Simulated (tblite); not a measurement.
**CH5AlS (SMILES [CH3][AlH][SH]) at GFN1-xTB**

What is the electronic atomisation energy of CH5AlS at GFN1-xTB? 

Program for the calculation: tblite 0.8.0.

12 further runs of the same task are left out: 12 set aside as unsound or not needed.

**1. The system as given**

CH5AlS: 8 atoms, total charge 0, spin state singlet. SMILES: `[CH3][AlH][SH]`. Geometry: optimised at GFN1-xTB. This is one conformer, not always the lowest.

Bond lengths: C1–Al2 1.971 Å, Al2–S3 2.148 Å, C1–H4 1.098 Å, C1–H5 1.098 Å, C1–H6 1.098 Å, Al2–H7 1.564 Å, S3–H8 1.324 Å. Angles: C1–Al2–S3 115.2°, C1–Al2–H7 123.5°, S3–Al2–H7 121.3°, Al2–C1–H4 112.4°, Al2–C1–H5 111.8°, Al2–C1–H6 112.4°, Al2–S3–H8 102.2°, H4–C1–H5 106.9°, H4–C1–H6 106.1°, H5–C1–H6 106.9°.

**2. The harmonic vibrations at GFN1-xTB**

geom.xyz

```xyz
8

C     -0.687366     1.089043    -0.431989
Al     0.580747    -0.382670    -0.101977
S      0.030986    -1.728578     1.479085
H     -0.225450     2.075967    -0.300595
H     -1.546997     1.045701     0.249215
H     -1.088502     1.073807    -1.453524
H      1.900733    -0.582008    -0.915989
H      1.035848    -2.591251     1.475765
```

calc.py

```python
"""GFN1-xTB harmonic vibrations"""
import json
import numpy as np
from tblite.interface import Calculator
from tblite.interface import symbols_to_numbers
from ase.data import atomic_masses

symbols = list(map(str, np.loadtxt("geom.xyz", skiprows=2, usecols=0, dtype=str, ndmin=1)))
numbers = np.array(symbols_to_numbers(symbols))
positions = np.loadtxt("geom.xyz", skiprows=2, usecols=(1, 2, 3), ndmin=2) / 0.529177210903

calculator = Calculator("GFN1-xTB", numbers, positions, charge=0, uhf=0)
calculator.set("verbosity", 0)
calculator.set("accuracy", 0.01)
res = calculator.singlepoint()
h = 0.005  # bohr
n = positions.size
H, D = np.zeros((n, n)), np.zeros((n, 3))
for a in range(n):
    g, d = [], []
    for sign in (1, -1):
        x = positions.ravel().copy()
        x[a] += sign * h
        calculator.update(x.reshape(-1, 3))
        y = calculator.singlepoint()
        g.append(y.get('gradient').ravel())
        d.append(y.get('dipole'))
    H[a], D[a] = (g[0] - g[1]) / (2 * h), (d[0] - d[1]) / (2 * h)
mass = np.repeat(atomic_masses[numbers], 3)
H = (H + H.T) / 2 / np.sqrt(np.outer(mass, mass))
# project out translations and rotations
com = positions - atomic_masses[numbers] @ positions / atomic_masses[numbers].sum()
T = [np.tile(v, len(numbers)) for v in np.eye(3)] + [np.cross(com, v).ravel() for v in np.eye(3)]
U, sv, _ = np.linalg.svd((np.array(T) * np.sqrt(mass)).T)
Q = U[:, (sv > 1e-3 * sv.max()).sum():]
w, V = np.linalg.eigh(Q.T @ H @ Q)
freq = np.sign(w) * np.sqrt(np.abs(w)) * 5140.487
inten = (((Q @ V).T / np.sqrt(mass)) @ D) ** 2
inten = inten.sum(axis=1) * 974.88
print(f"E = {res.get('energy'):.8f} Eh, max gradient {np.abs(res.get('gradient')).max():.2e} Eh/bohr")
print("mode   frequency/cm^-1   IR/(km/mol)")
for i, (v, s) in enumerate(zip(freq, inten), 1):
    print(f"{i:4d} {v:14.2f} {s:14.3f}")
zpe = freq[freq > 0].sum() / 2 / 219474.63
print(f"imaginary modes: {(freq < -10).sum()}, zero-point energy {zpe:.6f} Eh = {zpe * 2625.4996:.4f} kJ/mol")
out = {k: np.asarray(res.get(k)).tolist() for k in ("energy", "gradient", "charges", "dipole", "orbital-energies", "orbital-occupations")}
out.update(symbols=symbols, positions=(positions * 0.529177210903).tolist(), frequencies=freq.tolist(), intensities=inten.tolist(), zpe=zpe)
json.dump(out, open("results.json", "w"))
```

Run with:

```
$ python calc.py
```

The log of the run:

```text
E = -9.82741609 Eh, max gradient 2.23e-05 Eh/bohr
mode   frequency/cm^-1   IR/(km/mol)
   1          70.48          0.120
   2         150.85          5.058
   3         221.16         31.255
   4         339.19         82.273
   5         453.01         21.322
   6         494.20         14.205
   7         569.46        213.731
   8         588.79         90.170
   9         613.01        226.990
  10         685.09        453.037
  11        1236.55         16.774
  12        1434.57          2.494
  13        1443.80          3.576
  14        1631.69        732.114
  15        2581.60        222.673
  16        2928.32         17.981
  17        2961.43         33.415
  18        2961.87         29.153
imaginary modes: 0, zero-point energy 0.048673 Eh = 127.7915 kJ/mol
```

Wall time 0.35 s (1 thread of Intel Xeon at 2.70GHz, shared host).

**3. The Al atom: the energy at GFN1-xTB**

job.py

```python
import json
import numpy as np
from ase import Atoms
from tblite.ase import TBLite
from ase.units import Hartree
from ase.units import Debye

molecule = Atoms(
    symbols=["Al"],
    positions=[
        [0.000000, 0.000000, 0.000000],
    ],
)
start = molecule.get_positions()

molecule.calc = TBLite(
    method="GFN1-xTB",
    multiplicity=2,
    accuracy=0.1,
    spin_polarization=1.0,
)
print(f"Potential energy: {molecule.get_potential_energy() / Hartree:.6f} Eh")
print(f"Dipole: {np.linalg.norm(molecule.get_dipole_moment()) / Debye:.4f} D")
for a, q in zip(molecule, molecule.get_charges()):
    print(f"{a.symbol}{a.index + 1} {q:+.4f}")
json.dump(dict(energy=molecule.get_potential_energy(), forces=molecule.get_forces().tolist(), dipole=molecule.get_dipole_moment().tolist(), charges=molecule.get_charges().tolist(),
               symbols=molecule.get_chemical_symbols(), start=start.tolist(), final=molecule.positions.tolist()), open("results.json", "w"))
```

Run the same way, it converges to -1.08458 Eh (log not shown).

**4. The C atom: a single-point energy at GFN1-xTB**

calc.py

```python
# GFN1-xTB single point with ASE
import json
import numpy as np
from ase import Atoms
from ase.units import Bohr
from tblite.ase import TBLite
from ase.units import kcal, mol as mol_
from ase.units import Debye

mol = Atoms(["C"], positions=Bohr * np.array([
    [0.000000, 0.000000, 0.000000],
]))
start = mol.get_positions()

mol.calc = TBLite(
    method="GFN1-xTB",
    charge=0,
    multiplicity=3,
    accuracy=0.1,
    spin_polarization=1.0,
)
print(f"Energy: {mol.get_potential_energy() / (kcal / mol_):.6f} kcal/mol")
print(f"Dipole: {np.linalg.norm(mol.get_dipole_moment()) / Debye:.4f} D")
for a, q in zip(mol, mol.get_charges()):
    print(f"{a.symbol}{a.index + 1} {q:+.4f}")
json.dump(dict(energy=mol.get_potential_energy(), forces=mol.get_forces().tolist(), dipole=mol.get_dipole_moment().tolist(), charges=mol.get_charges().tolist(),
               symbols=mol.get_chemical_symbols(), start=start.tolist(), final=mol.positions.tolist()), open("results.json", "w"))
```

Run the same way, it converges to -1.78467 Eh (log not shown).

**5. The H atom: a single-point energy at GFN1-xTB**

run.py

```python
# GFN1-xTB single point
import json
import numpy as np
from tblite.interface import Calculator

symbols = ["H"]
numbers = np.array([1])
positions = np.array([
    [0.000000, 0.000000, 0.000000],
]) / 0.5291772  # angstrom to bohr

xtb = Calculator("GFN1-xTB", numbers, positions, charge=0, uhf=1)
xtb.set("verbosity", 0)
xtb.set("accuracy", 0.1)
xtb.add("spin-polarization", 1.0)
sp = xtb.singlepoint()

print(f"total energy: {sp.get('energy') * 27.211386:.8f} eV")
eps = np.atleast_2d(sp.get("orbital-energies")) * 27.211386
occ = np.atleast_2d(sp.get("orbital-occupations"))
filled = occ.sum(axis=0) if eps.shape[0] == 1 else occ[0]
homo = np.nonzero(filled > 0.5)[0].max()
print(f"HOMO {eps[0, homo]:.4f} eV")
if homo + 1 < eps.shape[1]:
    print(f"LUMO {eps[0, homo + 1]:.4f} eV, gap {eps[0, homo + 1] - eps[0, homo]:.4f} eV")
mu = sp.get("dipole") * 2.541746
print(f"|mu|: {np.linalg.norm(mu):.4f} D, components " + " ".join(f"{c:.4f}" for c in mu))
q = sp.get("charges")
print("Charges:", " ".join(f"{s}{i + 1}={c:+.4f}" for i, (s, c) in enumerate(zip(symbols, q))))
out = {k: np.asarray(sp.get(k)).tolist() for k in ("energy", "gradient", "charges", "dipole", "orbital-energies", "orbital-occupations")}
out.update(symbols=symbols, positions=(positions * 0.529177210903).tolist())
json.dump(out, open("results.json", "w"))
```

Run the same way, it converges to -0.43724 Eh (log not shown).

**6. The S atom: a single-point energy at GFN1-xTB**

xtb_job.py

```python
import json
import numpy as np
from tblite.interface import Calculator

symbols = ["S"]
numbers = np.array([16])
positions = np.array([  # bohr
    [0.000000, 0.000000, 0.000000],
])

tb = Calculator("GFN1-xTB", numbers, positions, charge=0, uhf=2)
tb.set("verbosity", 0)
tb.set("accuracy", 0.1)
tb.add("spin-polarization", 1.0)
result = tb.singlepoint()

print(f"E(total): {result.get('energy'):.8f} Eh")
eps = np.atleast_2d(result.get("orbital-energies")) * 27.211386
occ = np.atleast_2d(result.get("orbital-occupations"))
filled = occ.sum(axis=0) if eps.shape[0] == 1 else occ[0]
homo = np.nonzero(filled > 0.5)[0].max()
print(f"HOMO {eps[0, homo]:.4f} eV")
if homo + 1 < eps.shape[1]:
    print(f"LUMO {eps[0, homo + 1]:.4f} eV, gap {eps[0, homo + 1] - eps[0, homo]:.4f} eV")
mu = result.get("dipole") * 2.541746
print(f"Dipole moment: {np.linalg.norm(mu):.4f} D, components " + " ".join(f"{c:.4f}" for c in mu))
q = result.get("charges")
print("Charges:", " ".join(f"{s}{i + 1}={c:+.4f}" for i, (s, c) in enumerate(zip(symbols, q))))
out = {k: np.asarray(result.get(k)).tolist() for k in ("energy", "gradient", "charges", "dipole", "orbital-energies", "orbital-occupations")}
out.update(symbols=symbols, positions=(positions * 0.529177210903).tolist())
json.dump(out, open("results.json", "w"))
```

Run with:

```
$ python xtb_job.py
```

The log of the run:

```text
E(total): -3.56510660 Eh
HOMO -12.9637 eV
LUMO -2.3739 eV, gap 10.5898 eV
Dipole moment: 0.0000 D, components 0.0000 0.0000 0.0000
Charges: S1=-0.0000
```

It took 0.14 s on 1 thread of Intel Xeon at 2.70GHz, shared host.

**7. What came out**

At GFN1-xTB:

| quantity | value |
| --- | --- |
| molecule: total energy | -9.82742 Eh |
| molecule: dipole moment | 1.08 D |
| molecule: HOMO energy | -11.38 eV |
| molecule: LUMO energy | -5.66 eV |
| molecule: HOMO–LUMO gap | 5.72 eV |
| molecule: largest force on an atom | 0.001 eV/Å |
| molecule: lowest harmonic wavenumber | 70 cm⁻¹ |
| molecule: highest harmonic wavenumber | 2962 cm⁻¹ |
| molecule: zero-point energy | 127.8 kJ/mol |
| Al atom: total energy | -1.08458 Eh |
| Al atom: dipole moment | 0.00 D |
| Al atom: largest force on an atom | 0.000 eV/Å |
| C atom: total energy | -1.78467 Eh |
| C atom: dipole moment | 0.00 D |
| C atom: largest force on an atom | 0.000 eV/Å |
| H atom: total energy | -0.43724 Eh |
| H atom: dipole moment | 0.00 D |
| H atom: HOMO energy (as the program lists it) | -12.87 eV |
| H atom: largest force on an atom | 0.000 eV/Å |
| S atom: total energy | -3.56511 Eh |
| S atom: dipole moment | 0.00 D |
| S atom: HOMO energy (as the program lists it) | -12.96 eV |
| S atom: LUMO energy (as the program lists it) | -2.37 eV |
| S atom: largest force on an atom | 0.000 eV/Å |
| electronic atomisation energy | 32.840 eV |

In words: Taking the molecule apart into free atoms costs 32.84 eV (3169 kJ/mol), before zero-point energy and without spin-orbit coupling. Tight-binding and semi-empirical models aren't fitted to free atoms, so this value can be far from the true one. All 18 modes (molecule) are real, so the shape is a minimum at this level. Mulliken charges (molecule) run from -0.23 on S3 to +0.30 on Al2.
